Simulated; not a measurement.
**LuSb (zincblende): response to moved atoms and strain**

How does LuSb (zincblende) push back when it is distorted? Each run changes the relaxed cell in one way. The start comes from a prototype table, not from a measured structure.

Program: an electronic-structure code. Level of theory: DFT PBE, scalar-relativistic, plane waves, PAW. These are calculated values, not measurements.

1 further run of the same task is left out (it didn't finish).

**1. The starting structure**

It takes space group F-43m (No. 216, cubic). Conventional cell: a = 6.843 Å, b = 6.843 Å, c = 6.843 Å, α = 90.00°, β = 90.00°, γ = 90.00°. Lu (site symmetry -43m) is surrounded by 4 Sb at 2.96 Å. Sb (site symmetry -43m) is surrounded by 4 Lu at 2.96 Å.

Coordinates:

```xyz
2
Lattice="0.0000 3.4215 3.4215 3.4215 0.0000 3.4215 3.4215 3.4215 0.0000" Properties=species:S:1:pos:R:3 pbc="T T T"
Lu    0.0000    0.0000    0.0000
Sb    1.7107    1.7107    1.7107
```

This cell comes from an earlier session at PBE: 40.054 Å³/atom at 0.00 GPa, on a 10×10×10 mesh.

The changes: atom 1 (Lu) moved 0.02 Å along y; atom 1 (Lu) moved 0.12 Å along x; strain e2 = +0.01, atoms carried along; strain e2 = -0.01, atoms carried along; all atoms moved at random (σ = 0.15 Å), cell strained at random (1 %); all atoms moved at random (σ = 0.03 Å), cell strained at random (1 %).

**2. Atom 1 (Lu) moved 0.02 Å along y**

Input file input.yaml:

```yaml
crystal:
  lattice:
    - [0.0, 3.4214881475, 3.4214881475]
    - [3.4214881475, 0.0, 3.4214881475]
    - [3.4214881475, 3.4214881475, 0.0]
  atoms:
    - { symbol: Lu, position: [0.0029227048, -0.0029227048, 0.0029227048] }
    - { symbol: Sb, position: [0.25, 0.25, 0.25] }
basis:
  ecutwfc: 420
  ecutrho_ratio: 4
kpoints:
  mp_grid: { grid: [10, 10, 10] }
hamiltonian:
  xc: pbe
scf:
  occupations: { method: gaussian, width: 0.05 }
output:
  forces: true
  stress: true
  eigenvalues: true
  write_density: true
  write_potential: true
  elf: true
  volumetric_format: npy
```

Run with:

```console
> dft run input.yaml --threads 2 --pin off --max-ram 2662MiB --backend cpu --events-out ev --progress --plain --runs-dir out
```

The log of the run:

```text
Warning: RAYON_NUM_THREADS=2 ignored (pool sized by the plan → 2); use --threads N
Engine: dft, aarch64-unknown-linux-gnu
Pseudopotentials: kind: paw
Pseudopotential: Lu, paw, valence charge 25, recommended cutoff 420 eV (normal), Lu.paw
Pseudopotential: Sb, paw, valence charge 15, recommended cutoff 420 eV (normal), Sb.paw
Functional definition: PBE
  parameter kappa = 0.804
  parameter beta = 0.06672455060314922
  exchange = pbe_x(kappa = kappa, mu = beta*pi^2/3)
  correlation = pbe_c(beta = beta)
Crystal: 2 atoms, lattice volume = 80.108 Å³
Basis set: ecut = 420 eV, 1471 PW (Γ), exchange–correlation on 72×72×72 points (8 copies of the dense FFT grid, shifted against one another)
Bands: 24, of which v1, the nominal top of the filled ones, is band 20 counted from 1 (19 counted from 0)
Symmetry: 4 space group operations
Space group: Imm2 (ITA 44), of the structure as read, at distance tolerance 4.3e-5 Å
k-points: 171 of 1000 (time reversal used)
Non-local potential: Lu, projectors of the file, l = 0: 3, l = 1: 2, l = 2: 2, l = 3: 3
Non-local potential: Sb, projectors of the file, l = 0: 2, l = 1: 2, l = 2: 2, l = 3: 2
PAW form: soft (Blöchl's): semilocal exchange-correlation on the pseudo side does not see the compensation charge
PAW one-centre angular grid: Lu, 590 points (default); XC on 64 Gauss nodes
PAW one-centre angular grid: Sb, 590 points (default); XC on 64 Gauss nodes
Initial density: superposition of atomic densities (neutral atoms: chi_scale 0, normalization atom), corrected by the library's trained network
Initial wavefunctions: pseudopotential atomic-orbital guess
Functional: x = pbe(κ = 0.804, μ = 0.2195149727645171), c = pbe(β = 0.06672455060314922)
SCF iter   1: F=—  HF=-21217.929516 eV  |F-HF|=—  |Δ(HF+E_count)|=         —  Δρ=2.26e-3  dr2=6.40e-3  ethr=1.77e-3  ⟨swp⟩=6.0  Hψ=21055  notcnv=0
preconditioner: auto → none  [insulator: Δε(μ)=1.553 eV  Ē_g=16.812 eV  σ=0.050 eV  W_gap=1.00  n_scr=14 (ndim 8)  ℏωp=25.6 eV  f_vac=0.174  D(μ)=0.00/eV (n_scr^D=0)  ε∞_Penn≈3.3]
SCF iter   2: F=—  HF=-21217.928799 eV  |F-HF|=—  |Δ(HF+E_count)|=   7.17e-4  Δρ=1.21e-3  dr2=1.29e-3  ethr=1.60e-5  ⟨swp⟩=3.6  Hψ=12284  notcnv=0
SCF iter   3: F=—  HF=-21217.928744 eV  |F-HF|=—  |Δ(HF+E_count)|=   5.53e-5  Δρ=6.95e-4  dr2=3.86e-4  ethr=3.24e-6  ⟨swp⟩=3.0  Hψ=8707  notcnv=0
SCF iter   4: F=—  HF=-21217.928776 eV  |F-HF|=—  |Δ(HF+E_count)|=   3.16e-5  Δρ=1.84e-4  dr2=3.20e-5  ethr=9.65e-7  ⟨swp⟩=2.8  Hψ=9486  notcnv=0
SCF iter   5: F=—  HF=-21217.928796 eV  |F-HF|=—  |Δ(HF+E_count)|=   2.04e-5  Δρ=4.69e-5  dr2=1.78e-6  ethr=8.01e-8  ⟨swp⟩=2.2  Hψ=6687  notcnv=0
SCF iter   6: F=-21217.928798 eV  HF=-21217.928798 eV  |F-HF|=2.37e-8  |Δ(HF+E_count)|=   2.34e-6  Δρ=1.21e-5  dr2=7.62e-8  ethr=2.50e-10  ⟨swp⟩=13.1  Hψ=47599  notcnv=0
SCF 1 converged in 6 iterations: F = -21217.928798 eV  dr2 = 7.62e-8
SCF converged after 6 iterations
Free energy (F): -21217.928798 eV
Harris-Foulkes:  -21217.928798 eV  (|F-HF|=2.37e-8)
Internal energy: -21217.928798 eV  (E = F + TS)
E sigma→0 (E₀):  -21217.928798 eV
Fermi energy:    7.329343 eV
--- Per-component energies (eV) ---
  E_band       = -360.675454
  E_kinetic    = 623.233132
  E_local      = -10057.122107  (includes V_loc(G=0)·N_el)
  E_nonlocal   = 940.711130
  E_hartree    = 4315.039342
  E_xc         = -355.392625
  E_vxc        = -352.908634  (∫ρ·V_xc dr)
  E_paw        = -11951.277943  (= ΣΔE_a)
  E_vpaw       = -144.685363  (= ΣTr[D̂ρ^β])
  E_aug_tail   = 0.000032  (compensation charges beyond the density's cutoff)
  E_ewald      = -4733.119760
  E_smearing   = -0.000000  (= −TS)
  E_closure    = -0.000000  (closes the sum)
  Σ components = -21217.928798   (vs F -21217.928798, Δ=0.00e0)
--- Forces (eV/Å), atoms counted from 1 ---
  atom   1  Lu     0.00000000    -0.10817670     0.00000000
  atom   2  Sb    -0.00000000     0.10815409     0.00000000
  max |Σ_I F_I| component: 2.26e-5 eV/Å
--- Stress (GPa, compression-positive) ---
        0.009717       0.000000       0.323020
        0.000000       0.000767       0.000000
        0.323020       0.000000       0.009717
  P = ⅓ Tr σ = 0.0067 GPa (0.067 kbar)
--- Band table (eV; the first three rows and the last of 171) ---
  k-point 0: bands = ["-49.3696", "-20.2850", "-20.2805", "-20.2758", "-20.1059", "-20.1059", "-19.8717", "-19.8650", "-19.8584", "-1.6076", "1.9090", "1.9094", "1.9098", "1.9233", "1.9246", "1.9259", "1.9414", "6.1571", "6.1720", "6.1878", "9.2740", "9.7163", "9.7167", "13.1288"]
  k-point 1: bands = ["-49.3696", "-20.2831", "-20.2777", "-20.2686", "-20.1060", "-20.1060", "-19.8805", "-19.8684", "-19.8605", "-1.5506", "1.9094", "1.9096", "1.9101", "1.9226", "1.9241", "1.9258", "1.9417", "5.9306", "6.1814", "6.1998", "9.6408", "9.6664", "9.6701", "12.4762"]
  k-point 2: bands = ["-49.3696", "-20.2780", "-20.2724", "-20.2449", "-20.1061", "-20.1061", "-19.9087", "-19.8744", "-19.8663", "-1.3947", "1.9102", "1.9105", "1.9111", "1.9211", "1.9226", "1.9257", "1.9418", "5.4238", "6.2406", "6.2529", "9.5933", "9.5986", "10.4055", "11.3543"]
  k-point 170: bands = ["-49.3694", "-20.2362", "-20.2237", "-20.1465", "-20.1231", "-20.1052", "-20.0021", "-19.9306", "-19.9141", "-0.6758", "1.9105", "1.9136", "1.9152", "1.9183", "1.9192", "1.9194", "1.9315", "4.3351", "6.5230", "6.5514", "8.1087", "8.9769", "10.4002", "10.5124"]
```

Run time: 23 s. Hardware: 2 threads of Arm Neoverse V2, shared host; peak memory 0.59 GiB.

This gives: volume 40.054 Å³/atom, pressure 0.01 GPa, mesh gap 1.56 eV.

Forces on the atoms, as numbers:

```
atom  x (eV/Å)  y (eV/Å)  z (eV/Å)
 Lu1     0.000    -0.108     0.000
 Sb2     0.000     0.108     0.000
```

Axes a, b and c in the maps are those of this run's conventional cell (a, b, c = 4.839, 4.839, 6.843 Å).

Density in a lattice plane of the grid's cell (edges 4.84 and 6.84 Å, at 0.000 of the third edge), which holds Lu and Sb.

Values in e/Å³, 12 rows by 8 columns:
```
 6.99  1.45  0.26  0.31  0.38  0.31  0.26  1.45
 0.22  0.19  0.33  1.00  3.75  1.00  0.33  0.19
 0.05  0.10  0.34  3.08 23.06  3.08  0.34  0.10
 0.03  0.06  0.21  0.96  3.74  0.96  0.21  0.06
 0.01  0.03  0.09  0.25  0.38  0.25  0.09  0.03
 0.01  0.02  0.04  0.08  0.10  0.08  0.04  0.02
 0.02  0.02  0.02  0.03  0.03  0.03  0.02  0.02
 0.03  0.02  0.02  0.01  0.01  0.01  0.02  0.02
 0.05  0.04  0.02  0.01  0.01  0.01  0.02  0.04
 0.27  0.13  0.04  0.02  0.01  0.02  0.04  0.13
 8.75  1.78  0.10  0.04  0.03  0.04  0.10  1.78
47.38  6.46  0.22  0.11  0.10  0.11  0.22  6.46
```
Columns run along the first of these edges and rows up along the second, over one cell in 8 and 12 even steps from the bottom left corner. Atoms in the plane (fractional): Lu at (0.00, 0.00), Sb at (0.50, 0.75).

ELF in the same plane.

Ten even steps from ' ' (0.00) to '@' (0.87):
```
@@@@%%--..++%%######%%++..--%%@@
%%##==::==##**++==++**##==::==##
::::..==##**==::::::==**##==..::
    ::####==::      ::==####::  
  ..++##**==..      ..==**##++..
  ::++##**==::      ::==**##++::
  ..==****++==::::::==++****==..
    ::==****++++==++++****==::  
    ..::++**##########**++::..  
      ..::==**######**==::..    
          ..--==++==--..        
            ..........          
                                
                                
                                
                                
--::..                      ..::
@@%%**::      ......      ::**%%
@@@@@@++    ::==++==::    ++@@@@
@@@@@@++..::**######**::..++@@@@
```
Columns run along the first of these edges and rows up along the second, over one cell in 16 and 20 even steps from the bottom left corner. Atoms in the plane (fractional): Lu at (0.00, 0.00), Sb at (0.50, 0.75).

Both are smooth fields of the valence electrons: close to the nuclei they are not physical.

Maxima of ELF outside the ion cores: 0.73 beside Sb, off the lines to its neighbours, 1.5 Å from Sb.

**3. Atom 1 (Lu) moved 0.12 Å along x**

Changes to input.yaml since step 2:

```diff
@@ -6,3 +6,3 @@
   atoms:
-    - { symbol: Lu, position: [0.0029227048, -0.0029227048, 0.0029227048] }
+    - { symbol: Lu, position: [-0.0175362291, 0.0175362291, 0.0175362291] }
     - { symbol: Sb, position: [0.25, 0.25, 0.25] }
@@ -21,5 +21 @@
   eigenvalues: true
-  write_density: true
-  write_potential: true
-  elf: true
-  volumetric_format: npy
```

Run with:

```console
> dft run input.yaml --threads 2 --pin off --max-ram 2662MiB --backend cpu --events-out ev --progress --plain --runs-dir out
```

The log of the run:

```text
Warning: RAYON_NUM_THREADS=2 ignored (pool sized by the plan → 2); use --threads N
[... 9 set-up lines as earlier in the session ...]
Crystal: 2 atoms, lattice volume = 80.108 Å³
Basis set: ecut = 420 eV, 1471 PW (Γ), exchange–correlation on 72×72×72 points (8 copies of the dense FFT grid, shifted against one another)
Bands: 24, of which v1, the nominal top of the filled ones, is band 20 counted from 1 (19 counted from 0)
[... 2 set-up lines as earlier in the session ...]
k-points: 171 of 1000 (time reversal used)
[... 8 set-up lines as earlier in the session ...]
SCF iter   1: F=—  HF=-21217.891836 eV  |F-HF|=—  |Δ(HF+E_count)|=         —  Δρ=2.32e-3  dr2=6.35e-3  ethr=1.77e-3  ⟨swp⟩=6.0  Hψ=21044  notcnv=0
preconditioner: auto → none  [insulator: Δε(μ)=1.475 eV  Ē_g=16.807 eV  σ=0.050 eV  W_gap=1.00  n_scr=14 (ndim 8)  ℏωp=25.6 eV  f_vac=0.173  D(μ)=0.00/eV (n_scr^D=0)  ε∞_Penn≈3.3]
SCF iter   2: F=—  HF=-21217.891046 eV  |F-HF|=—  |Δ(HF+E_count)|=   7.90e-4  Δρ=1.22e-3  dr2=1.28e-3  ethr=1.59e-5  ⟨swp⟩=3.7  Hψ=12722  notcnv=0
SCF iter   3: F=—  HF=-21217.891004 eV  |F-HF|=—  |Δ(HF+E_count)|=   4.29e-5  Δρ=6.99e-4  dr2=3.90e-4  ethr=3.20e-6  ⟨swp⟩=3.0  Hψ=8715  notcnv=0
SCF iter   4: F=—  HF=-21217.891034 eV  |F-HF|=—  |Δ(HF+E_count)|=   3.08e-5  Δρ=1.90e-4  dr2=3.25e-5  ethr=9.76e-7  ⟨swp⟩=2.9  Hψ=9680  notcnv=0
SCF iter   5: F=—  HF=-21217.891057 eV  |F-HF|=—  |Δ(HF+E_count)|=   2.31e-5  Δρ=4.95e-5  dr2=1.96e-6  ethr=8.12e-8  ⟨swp⟩=2.1  Hψ=6540  notcnv=0
SCF iter   6: F=-21217.891060 eV  HF=-21217.891060 eV  |F-HF|=4.63e-8  |Δ(HF+E_count)|=   2.64e-6  Δρ=1.23e-5  dr2=7.51e-8  ethr=2.50e-10  ⟨swp⟩=8.6  Hψ=32534  notcnv=0
SCF 1 converged in 6 iterations: F = -21217.891060 eV  dr2 = 7.51e-8
SCF converged after 6 iterations
Free energy (F): -21217.891060 eV
Harris-Foulkes:  -21217.891060 eV  (|F-HF|=4.63e-8)
Internal energy: -21217.891060 eV  (E = F + TS)
E sigma→0 (E₀):  -21217.891060 eV
Fermi energy:    7.360422 eV
--- Per-component energies (eV) ---
  E_band       = -360.760521
  E_kinetic    = 623.348604
  E_local      = -10061.015344  (includes V_loc(G=0)·N_el)
  E_nonlocal   = 940.722097
  E_hartree    = 4316.913593
  E_xc         = -355.423456
  E_vxc        = -352.949112  (∫ρ·V_xc dr)
  E_paw        = -11951.285908  (= ΣΔE_a)
  E_vpaw       = -144.709565  (= ΣTr[D̂ρ^β])
  E_aug_tail   = 0.000033  (compensation charges beyond the density's cutoff)
  E_ewald      = -4731.150677
  E_smearing   = -0.000000  (= −TS)
  E_closure    = -0.000000  (closes the sum)
  Σ components = -21217.891060   (vs F -21217.891060, Δ=0.00e0)
--- Forces (eV/Å), atoms counted from 1 ---
  atom   1  Lu    -0.64507923    -0.00000000     0.00000000
  atom   2  Sb     0.64497389     0.00000000    -0.00000000
  max |Σ_I F_I| component: 1.05e-4 eV/Å
--- Stress (GPa, compression-positive) ---
       -0.045201       0.000000      -0.000000
        0.000000       0.277164       1.948300
       -0.000000       1.948300       0.277164
  P = ⅓ Tr σ = 0.1697 GPa (1.697 kbar)
--- Band table (eV; the first three rows and the last of 171) ---
  k-point 0: bands = ["-49.3699", "-20.3147", "-20.2893", "-20.2594", "-20.1113", "-20.1110", "-19.9053", "-19.8639", "-19.8258", "-1.6131", "1.9065", "1.9066", "1.9110", "1.9168", "1.9242", "1.9318", "1.9431", "6.0869", "6.1632", "6.2699", "9.2624", "9.7073", "9.7216", "12.8101"]
  k-point 1: bands = ["-49.3699", "-20.3129", "-20.2861", "-20.2535", "-20.1113", "-20.1111", "-19.9124", "-19.8678", "-19.8278", "-1.5578", "1.9067", "1.9070", "1.9112", "1.9162", "1.9237", "1.9315", "1.9435", "5.9683", "6.1122", "6.2229", "9.6018", "9.6612", "9.7139", "12.3868"]
  k-point 2: bands = ["-49.3699", "-20.3083", "-20.2796", "-20.2339", "-20.1114", "-20.1111", "-19.9355", "-19.8757", "-19.8331", "-1.4067", "1.9072", "1.9081", "1.9120", "1.9150", "1.9225", "1.9311", "1.9440", "5.4644", "6.1750", "6.2457", "9.5899", "9.6277", "10.3920", "11.3900"]
  k-point 170: bands = ["-49.3697", "-20.2531", "-20.2337", "-20.1422", "-20.1198", "-20.1123", "-20.0231", "-19.9287", "-19.9010", "-0.6976", "1.9029", "1.9111", "1.9142", "1.9164", "1.9232", "1.9248", "1.9304", "4.8629", "5.4655", "6.4363", "8.4209", "9.6210", "9.9490", "10.8485"]
```

Run time: 17 s. Hardware: 2 threads of Arm Neoverse V2, shared host; peak memory 0.59 GiB.

In short: volume 40.054 Å³/atom, pressure 0.17 GPa, mesh gap 1.48 eV.

Forces on the atoms, as numbers:

```csv
atom,x (eV/Å),y (eV/Å),z (eV/Å)
Lu1,-0.645,0.000,0.000
Sb2,0.645,0.000,0.000
```

**4. Strain e2 = +0.01, atoms carried along**

Input file input.yaml:

```yaml
crystal:
  lattice:
    - [0.0, 3.455703029, 3.4214881475]
    - [3.4214881475, 0.0, 3.4214881475]
    - [3.4214881475, 3.455703029, 0.0]
  atoms:
    - { symbol: Lu, position: [0.0, 0.0, 0.0] }
    - { symbol: Sb, position: [0.25, 0.25, 0.25] }
basis:
  ecutwfc: 420
  ecutrho_ratio: 4
kpoints:
  mp_grid: { grid: [10, 10, 10] }
hamiltonian:
  xc: pbe
scf:
  occupations: { method: gaussian, width: 0.05 }
output:
  forces: true
  stress: true
  eigenvalues: true
```

Run with:

```console
> dft run input.yaml --threads 2 --pin off --max-ram 2662MiB --backend cpu --events-out ev --progress --plain --runs-dir out
```

The log of the run, cut to the lines that bear on the results:

```text
Warning: RAYON_NUM_THREADS=2 ignored (pool sized by the plan → 2); use --threads N
[...]
[... 4 set-up lines as earlier in the session ...]
[...]
Crystal: 2 atoms, lattice volume = 80.909 Å³
Basis set: ecut = 420 eV, 1567 PW (Γ), exchange–correlation on 72×72×72 points (8 copies of the dense FFT grid, shifted against one another)
Bands: 24, of which v1, the nominal top of the filled ones, is band 20 counted from 1 (19 counted from 0)
Symmetry: 8 space group operations
Space group: I-4m2 (ITA 119), of the structure as read, at distance tolerance 4.3e-5 Å
k-points: 102 of 1000 (time reversal used)
[...]
SCF iter   1: F=—  HF=-21217.929564 eV  |F-HF|=—  |Δ(HF+E_count)|=         —  Δρ=2.27e-3  dr2=6.59e-3  ethr=1.77e-3  ⟨swp⟩=6.0  Hψ=12522  notcnv=0
[...]
SCF iter   7: F=-21217.928815 eV  HF=-21217.928815 eV  |F-HF|=7.28e-9  |Δ(HF+E_count)|=   9.59e-8  Δρ=4.25e-6  dr2=1.26e-8  ethr=2.50e-10  ⟨swp⟩=8.7  Hψ=15709  notcnv=0
[...]
SCF converged after 7 iterations
Free energy (F): -21217.928815 eV
[...]
E sigma→0 (E₀):  -21217.928815 eV
Fermi energy:    7.231327 eV
[...]
--- Forces (eV/Å), atoms counted from 1 ---
  atom   1  Lu     0.00000000     0.00000000     0.00000000
  atom   2  Sb    -0.00000000     0.00000000    -0.00000000
[...]
--- Stress (GPa, compression-positive) ---
       -0.357087       0.000000       0.000000
        0.000000      -0.429437       0.000000
        0.000000       0.000000      -0.357087
  P = ⅓ Tr σ = -0.3812 GPa (-3.812 kbar)
--- Band table (eV; the first three rows and the last of 102) ---
  k-point 0: bands = ["-49.5042", "-20.3906", "-20.3906", "-20.3880", "-20.2115", "-20.2108", "-19.9931", "-19.9931", "-19.9897", "-1.6837", "1.7761", "1.7761", "1.7775", "1.7914", "1.7914", "1.7915", "1.8084", "6.0670", "6.0838", "6.0838", "9.1255", "9.5764", "9.6258", "13.0259"]
[...]
```

It took 9.9 s on 2 threads of Arm Neoverse V2, shared host; peak memory 0.5 GiB.

Read off: volume 40.454 Å³/atom, pressure -0.38 GPa, mesh gap 1.55 eV.

**5. Strain e2 = -0.01, atoms carried along**

Changes to input.yaml since step 4:

```diff
@@ -2,5 +2,5 @@
   lattice:
-    - [0.0, 3.455703029, 3.4214881475]
+    - [0.0, 3.387273266, 3.4214881475]
     - [3.4214881475, 0.0, 3.4214881475]
-    - [3.4214881475, 3.455703029, 0.0]
+    - [3.4214881475, 3.387273266, 0.0]
   atoms:
```

Run with:

```console
> dft run input.yaml --threads 2 --pin off --max-ram 2662MiB --backend cpu --events-out ev --progress --plain --runs-dir out
```

The log of the run, cut to the lines that bear on the results:

```text
Warning: RAYON_NUM_THREADS=2 ignored (pool sized by the plan → 2); use --threads N
[...]
[... 4 set-up lines as earlier in the session ...]
[...]
Crystal: 2 atoms, lattice volume = 79.307 Å³
Basis set: ecut = 420 eV, 1471 PW (Γ), exchange–correlation on 72×72×72 points (8 copies of the dense FFT grid, shifted against one another)
Bands: 24, of which v1, the nominal top of the filled ones, is band 20 counted from 1 (19 counted from 0)
[... 2 set-up lines as earlier in the session ...]
k-points: 102 of 1000 (time reversal used)
[...]
SCF iter   1: F=—  HF=-21217.929416 eV  |F-HF|=—  |Δ(HF+E_count)|=         —  Δρ=2.24e-3  dr2=6.18e-3  ethr=1.77e-3  ⟨swp⟩=6.0  Hψ=12550  notcnv=0
[...]
SCF iter   6: F=-21217.928800 eV  HF=-21217.928799 eV  |F-HF|=5.57e-8  |Δ(HF+E_count)|=   1.77e-6  Δρ=9.23e-6  dr2=4.01e-8  ethr=2.50e-10  ⟨swp⟩=8.2  Hψ=18587  notcnv=0
[...]
SCF converged after 6 iterations
Free energy (F): -21217.928800 eV
[...]
E sigma→0 (E₀):  -21217.928800 eV
Fermi energy:    7.431856 eV
[...]
--- Forces (eV/Å), atoms counted from 1 ---
  atom   1  Lu     0.00000000     0.00000000    -0.00000000
  atom   2  Sb    -0.00000000    -0.00000000     0.00000000
[...]
--- Stress (GPa, compression-positive) ---
        0.382595       0.000000       0.000000
       -0.000000       0.430768      -0.000000
        0.000000      -0.000000       0.382595
  P = ⅓ Tr σ = 0.3987 GPa (3.987 kbar)
--- Band table (eV; the first three rows and the last of 102) ---
  k-point 0: bands = ["-49.2334", "-20.1721", "-20.1697", "-20.1697", "-20.0000", "-19.9994", "-19.7385", "-19.7348", "-19.7348", "-1.5298", "2.0430", "2.0442", "2.0442", "2.0594", "2.0595", "2.0595", "2.0758", "6.2634", "6.2634", "6.2798", "9.4221", "9.8080", "9.8626", "13.3233"]
[...]
```

It took 12 s on 2 threads of Arm Neoverse V2, shared host; peak memory 0.5 GiB.

Read off: volume 39.653 Å³/atom, pressure 0.40 GPa, mesh gap 1.53 eV.

[end of part 1 of 2]
